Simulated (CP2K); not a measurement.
# GFN1-xTB run of C2H4GaN (SMILES [GaH2][C]1=NC1)

What is the energy difference between two shapes of C2H4GaN at GFN1-xTB? 

The calculation is run with CP2K 2026.2.

2 further runs of the same task are left out: 2 set aside as unsound or not needed.

### Step 1. Starting point

C2H4GaN has 8 atoms, charge 0, and is taken as a singlet. SMILES: `[GaH2][C]1=NC1`. Geometry: a GFN2-xTB relaxation, a rough one for these elements and not checked as a minimum.

Bond lengths: Ga1–C2 1.981 Å, C2–N3 1.269 Å, C2–C4 1.475 Å, N3–C4 1.475 Å, Ga1–H5 1.570 Å, Ga1–H6 1.561 Å, C4–H7 1.082 Å, C4–H8 1.083 Å. Some angles: Ga1–C2–N3 131.7°, Ga1–C2–C4 163.1°, N3–C2–C4 64.5°, C2–N3–C4 64.5°, C2–C4–N3 51.0°, C2–Ga1–H5 118.4°, C2–Ga1–H6 119.6°, C2–C4–H7 120.3°, C2–C4–H8 119.5°, N3–C4–H7 117.0°.

### Step 2. Energy and forces at GFN1-xTB

Input file molecule.xyz:

```xyz
8

Ga    -0.904600     1.545940    -0.208390
C      0.090680    -0.125000     0.169110
N      0.933640    -0.420510     1.070840
C      0.719800    -1.452290     0.039200
H     -1.070820     1.995580    -1.703640
H     -1.454060     2.401290     0.975640
H      1.520040    -1.609260    -0.672660
H      0.165310    -2.335740     0.329890
```

Input file gas.inp:

```
&FORCE_EVAL
 METHOD Quickstep
 &DFT
  CHARGE 0
  MULTIPLICITY 1
  ! Quickstep
  &QS
   METHOD XTB
   EPS_DEFAULT 1.0E-10
   &XTB
    GFN_TYPE 1
    CHECK_ATOMIC_CHARGES F
   &END XTB
  &END QS
  &POISSON
   PERIODIC NONE
   POISSON_SOLVER ANALYTIC
  &END POISSON
  ! SCF settings
  &SCF
   SCF_GUESS ATOMIC
   EPS_SCF 1.0E-06
   MAX_SCF 40
   &OT ON
    MINIMIZER DIIS
    PRECONDITIONER FULL_SINGLE_INVERSE
   &END OT
   &OUTER_SCF
    EPS_SCF 1.0E-06
    MAX_SCF 10
   &END OUTER_SCF
  &END SCF
  &PRINT
   &MOMENTS
    PERIODIC F
    REFERENCE COM
    MAX_MOMENT 1
   &END MOMENTS
   &MO_CUBES
    NLUMO 5
    NHOMO -1
    WRITE_CUBE F
   &END MO_CUBES
   &HIRSHFELD OFF
   &END HIRSHFELD
  &END PRINT
 &END DFT
 &SUBSYS
  ! box in angstrom
  &CELL
   ABC [angstrom] 11 12.7 10.8
   PERIODIC NONE
  &END CELL
  &TOPOLOGY
   COORD_FILE_NAME molecule.xyz
   COORD_FILE_FORMAT XYZ
   &CENTER_COORDINATES
   &END CENTER_COORDINATES
  &END TOPOLOGY
 &END SUBSYS
 &PRINT
  &FORCES ON
  &END FORCES
 &END PRINT
&END FORCE_EVAL

&GLOBAL
 PROJECT_NAME gas
 RUN_TYPE ENERGY_FORCE
 PRINT_LEVEL MEDIUM
&END GLOBAL
```

Command:

```
OMP_NUM_THREADS=1 cp2k.psmp -i gas.inp -o gas.out
```

Log (excerpt; [...] marks lines left out):

```text
CP2K| version string:                                       CP2K version 2026.2
[...]
 GLOBAL| Method name                                                        CP2K
[...]
 GLOBAL| Run type                                                   ENERGY_FORCE
[...]
                             - Atoms:                                          8
[...]
                             - Spherical basis functions:                     29
[...]
 Number of electrons:                                                         20
[...]
     1 OT DIIS     0.80E-01    0.0     0.12298908       -10.7060447891 -1.07E+01
[...]
    13 OT DIIS     0.80E-01    0.0     0.00000098       -10.8059809941 -7.15E-11
  *** SCF run converged in    13 steps ***
[...]
 TB_DIPOLE| Moment [Debye]         -1.30935855       0.44754858      -1.33298061
 TB_DIPOLE| Derivative [a.u.]       0.00000000       0.00000000       0.00000000
[...]
 ENERGY| Total FORCE_EVAL ( QS ) energy [hartree]            -10.805980994150216
 FORCES| Atomic forces [hartree/bohr]
 FORCES|   Atom     x               y               z               |f|
 FORCES|      1 -3.93435721E-03  4.53963933E-03 -4.48124584E-03   7.49460181E-03
 FORCES|      2 -1.76098446E-04  3.12313035E-03  3.17877989E-03   4.45977527E-03
 FORCES|      3  1.68457463E-03 -5.12967494E-03 -1.26869476E-03   5.54625487E-03
 FORCES|      4 -3.79743854E-03  5.42418432E-03 -1.31260525E-03   6.75020352E-03
 FORCES|      5  8.09864081E-04 -1.58736007E-03  5.03864839E-03   5.34448963E-03
 FORCES|      6  2.31906464E-03 -3.67182047E-03 -3.05437522E-03   5.30938173E-03
 FORCES|      7  3.13718593E-03 -6.65660720E-04 -2.72185901E-04   3.21855945E-03
 FORCES|      8 -4.27950908E-05 -2.03243780E-03  2.17167868E-03   2.97469715E-03
 FORCES| Sum    -4.43533556E-16 -2.29850861E-17 -2.21177243E-17
 FORCES| Total atomic force                                       4.44679124E-16
[...]
```

It took 0.62 s on 1 thread of Arm Neoverse N1, shared host; peak memory 0.15 GiB.

### Step 3. The distorted shape at the same level

Input file molecule.xyz:

```xyz
8

Ga    -0.910091     1.543750    -0.216755
C      0.073191    -0.135644     0.142587
N      0.942309    -0.440371     1.100510
C      0.745791    -1.448492     0.034989
H     -1.049813     1.996725    -1.697730
H     -1.461505     2.396980     0.950511
H      1.520188    -1.598217    -0.650771
H      0.166874    -2.367981     0.362390
```

Input file run.inp:

```
&GLOBAL
    PROJECT_NAME run
    RUN_TYPE ENERGY_FORCE
    PRINT_LEVEL MEDIUM
&END GLOBAL

&FORCE_EVAL
    METHOD QUICKSTEP
    &DFT
        &QS
            METHOD XTB
            EPS_DEFAULT 1.0E-10
            &XTB
                GFN_TYPE 1
                CHECK_ATOMIC_CHARGES F
            &END XTB
        &END QS
        &POISSON
            PERIODIC NONE
            POISSON_SOLVER ANALYTIC
        &END POISSON
        ! SCF settings
        &SCF
            SCF_GUESS ATOMIC
            EPS_SCF 1.0E-06
            MAX_SCF 40
            &OT
                MINIMIZER DIIS
                PRECONDITIONER FULL_SINGLE_INVERSE
            &END OT
            &OUTER_SCF
                EPS_SCF 1.0E-06
                MAX_SCF 10
            &END OUTER_SCF
        &END SCF
        &PRINT
            &MOMENTS
                PERIODIC F
                REFERENCE COM
                MAX_MOMENT 1
            &END MOMENTS
            &MO_CUBES
                NLUMO 5
                NHOMO -1
                WRITE_CUBE F
            &END MO_CUBES
            &HIRSHFELD OFF
            &END HIRSHFELD
        &END PRINT
    &END DFT
    &SUBSYS
        ! box in angstrom
        &CELL
            ABC 11 12.8 10.8
            PERIODIC NONE
        &END CELL
        &TOPOLOGY
            COORD_FILE_NAME molecule.xyz
            COORD_FILE_FORMAT XYZ
            &CENTER_COORDINATES
            &END CENTER_COORDINATES
        &END TOPOLOGY
    &END SUBSYS
    ! extra output
    &PRINT
        &FORCES ON
        &END FORCES
    &END PRINT
&END FORCE_EVAL
```

Command:

```
OMP_NUM_THREADS=1 cp2k.psmp run.inp > run.out
```

Log (excerpt; [...] marks lines left out):

```text
CP2K| version string:                                       CP2K version 2026.2
[...]
 GLOBAL| Method name                                                        CP2K
[...]
 GLOBAL| Run type                                                   ENERGY_FORCE
[...]
                             - Atoms:                                          8
[...]
                             - Spherical basis functions:                     29
[...]
 Number of electrons:                                                         20
[...]
     1 OT DIIS     0.80E-01    0.0     0.13375752       -10.6783472134 -1.07E+01
[...]
    13 OT DIIS     0.80E-01    0.0     0.00000075       -10.8001060780 -9.04E-11
  *** SCF run converged in    13 steps ***
[...]
 TB_DIPOLE| Moment [Debye]         -1.30028388       0.45000813      -1.43634848
 TB_DIPOLE| Derivative [a.u.]       0.00000000       0.00000000       0.00000000
[...]
 ENERGY| Total FORCE_EVAL ( QS ) energy [hartree]            -10.800106078057745
 FORCES| Atomic forces [hartree/bohr]
 FORCES|   Atom     x               y               z               |f|
 FORCES|      1 -2.02681930E-03  2.30307591E-03 -3.43116519E-03   4.60272198E-03
 FORCES|      2  3.88284067E-02 -1.23354131E-02  4.65677162E-02   6.18737406E-02
 FORCES|      3 -3.67848471E-02  8.37936039E-03 -4.92113460E-02   6.20088319E-02
 FORCES|      4 -3.90617224E-02 -7.82918008E-03  3.07855772E-02   5.03474526E-02
 FORCES|      5  5.06177972E-04 -8.31646953E-04  1.51095078E-03   1.79744960E-03
 FORCES|      6  1.46616399E-03 -2.69992866E-03 -3.85927980E-04   3.09648059E-03
 FORCES|      7  2.27269467E-02 -5.49221651E-03 -1.67845755E-02   2.87819478E-02
 FORCES|      8  1.43456935E-02  1.85059490E-02 -9.05122959E-03   2.51036616E-02
 FORCES| Sum     1.96023753E-16 -1.87350135E-16 -6.66133815E-16
 FORCES| Total atomic force                                       7.19207650E-16
[...]
```

Wall time 0.62 s (1 thread of Arm Neoverse N1, shared host); peak memory 0.15 GiB.

### Step 4. What came out

Level: GFN1-xTB.

```
                                                  quantity         value
                                 first shape: total energy  -10.80598 Eh
    first shape: dipole moment (from atomic charges alone)        1.92 D
                                  first shape: HOMO energy     -11.34 eV
                            first shape: dispersion energy  -5.26 kJ/mol
                     first shape: largest force on an atom    0.385 eV/Å
                             distorted shape: total energy  -10.80011 Eh
distorted shape: dipole moment (from atomic charges alone)        1.99 D
                              distorted shape: HOMO energy     -11.50 eV
                        distorted shape: dispersion energy  -5.25 kJ/mol
                 distorted shape: largest force on an atom    3.189 eV/Å
                    energy change with the atoms displaced      0.160 eV
```

With the atoms displaced the energy rises by 0.16 eV (3.7 kcal/mol). The first shape isn't relaxed at this level, so the change isn't measured from a minimum. The largest force (first shape) is 0.39 eV/Å: the shape isn't a stationary point for this species at this level. The dipole (first shape) comes from point charges on the atoms alone, without atomic dipoles, so it is partial. The dipole (distorted shape) comes from point charges on the atoms alone, without atomic dipoles, so it is partial.
